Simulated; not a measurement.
# ZrNbO3: one candidate of a structure search

The task: take a trial cell of ZrNbO3 to zero force and stress.

Program: an electronic-structure code. Level of theory: DFT PBE, scalar-relativistic, plane waves, PAW. These are calculated values, not measurements.

1 further run of the same task is left out (set aside as unsound or not needed).

## 1. The starting structure

Symmetry: P6/mmm, No. 191, hexagonal system. The conventional cell has a = 3.976 Å, b = 3.976 Å, c = 4.319 Å, α = 90.00°, β = 90.00°, γ = 120.00°. Around Zr (site symmetry 6/mmm) lie 6 O at 1.99 Å and 2 Nb at 2.16 Å. Around Nb (site symmetry 6/mmm) lie 2 Zr at 2.16 Å. O (site symmetry mmm) is surrounded by 2 Zr at 1.99 Å and 4 O at 1.99 Å.

Structure file:

```cif
data_structure
_symmetry_space_group_name_H-M 'P 1'
_symmetry_Int_Tables_number 1
_cell_length_a 3.9761
_cell_length_b 3.9761
_cell_length_c 4.3192
_cell_angle_alpha 90.000
_cell_angle_beta 90.000
_cell_angle_gamma 120.000
_cell_volume 59.14
loop_
_atom_site_label
_atom_site_type_symbol
_atom_site_fract_x
_atom_site_fract_y
_atom_site_fract_z
_atom_site_occupancy
Zr1 Zr 0.00000 0.00000 0.50000 1
Nb1 Nb 0.00000 0.00000 0.00000 1
O1 O 0.50000 0.00000 0.50000 1
O2 O 0.00000 0.50000 0.50000 1
O3 O 0.50000 0.50000 0.50000 1
```

The cell is invented: random cell by space group and Wyckoff sites (P6/mmm, No. 191). Its size is a rough estimate.

## 2. Probe: one point on a coarse mesh

Contents of input.yaml:

```yaml
crystal:
  lattice:
    - [3.97608494, 0.0, 0.0]
    - [-1.98804247, 3.44339057, 0.0]
    - [0.0, 0.0, 4.31923865]
  atoms:
    - { symbol: Zr, position: [0.0, 0.0, 0.5] }
    - { symbol: Nb, position: [0.0, 0.0, 0.0] }
    - { symbol: O, position: [0.5, 0.0, 0.5] }
    - { symbol: O, position: [0.0, 0.5, 0.5] }
    - { symbol: O, position: [0.5, 0.5, 0.5] }
basis:
  ecutwfc: 420
kpoints:
  mp_grid: { grid: [6, 6, 4] }
hamiltonian:
  xc: pbe
scf:
  occupations: { method: gaussian, width: 0.1 }
  lower_state_search: "off"
output:
  forces: true
  stress: true
  eigenvalues: true
```

On the command line:

```
$ dft run input.yaml --threads 1 --pin off --max-ram 2560MiB --backend cpu --events-out ev --progress --plain --runs-dir out
```

Standard output, shortened:

```text
Warning: RAYON_NUM_THREADS=1 ignored (pool sized by the plan → 1); use --threads N
[...]
Pseudopotentials: kind: paw
Pseudopotential: Zr, paw, valence charge 12, recommended cutoff 420 eV (normal), Zr.paw
Pseudopotential: Nb, paw, valence charge 13, recommended cutoff 420 eV (normal), Nb.paw
Pseudopotential: O, paw, valence charge 6, recommended cutoff 420 eV (normal), O.paw
Functional definition: PBE
[...]
Crystal: 5 atoms, lattice volume = 59.136 Å³
Basis set: ecut = 420 eV, 1155 PW (Γ), exchange–correlation on 54×54×60 points (8 copies of the dense FFT grid, shifted against one another)
Bands: 27, of which v1, the nominal top of the filled ones, is band 22 counted from 1 (21 counted from 0)
Symmetry: 24 space group operations
[...]
SCF converged after 8 iterations
Free energy (F): -10424.188036 eV
[...]
E sigma→0 (E₀):  -10424.171254 eV
Entropy (-TS):   -0.033565 eV (-6.713 meV/atom)
Fermi energy:    13.880084 eV
[...]
--- Forces (eV/Å), atoms counted from 1 ---
  atom   1  Zr    -0.00000000    -0.00000000     0.00000000
  atom   2  Nb    -0.00000000     0.00000000     0.00000000
  atom   3  O      0.00000000    -0.00000000     0.00000000
  atom   4  O      0.00000000     0.00000000     0.00000000
  atom   5  O      0.00000000     0.00000000     0.00000000
[...]
--- Stress (GPa, compression-positive) ---
       74.723207       0.000000       0.000000
        0.000000      74.723207       0.000000
        0.000000       0.000000      87.430147
  P = ⅓ Tr σ = 78.9589 GPa (789.589 kbar)
--- Band table (eV; the first three rows and the last of 21) ---
[... band rows left out ...]
[...]
```

Wall time 4.6 s (1 thread of Intel Xeon at 2.50GHz (Skylake/Cascade Lake), shared host); peak memory 0.37 GiB.

The probe gives pressure 79.0 GPa, largest force 0.00 eV/Å, gap on this mesh none (metal). A cheap, loose relaxation comes first.

[end of part 1 of 3]
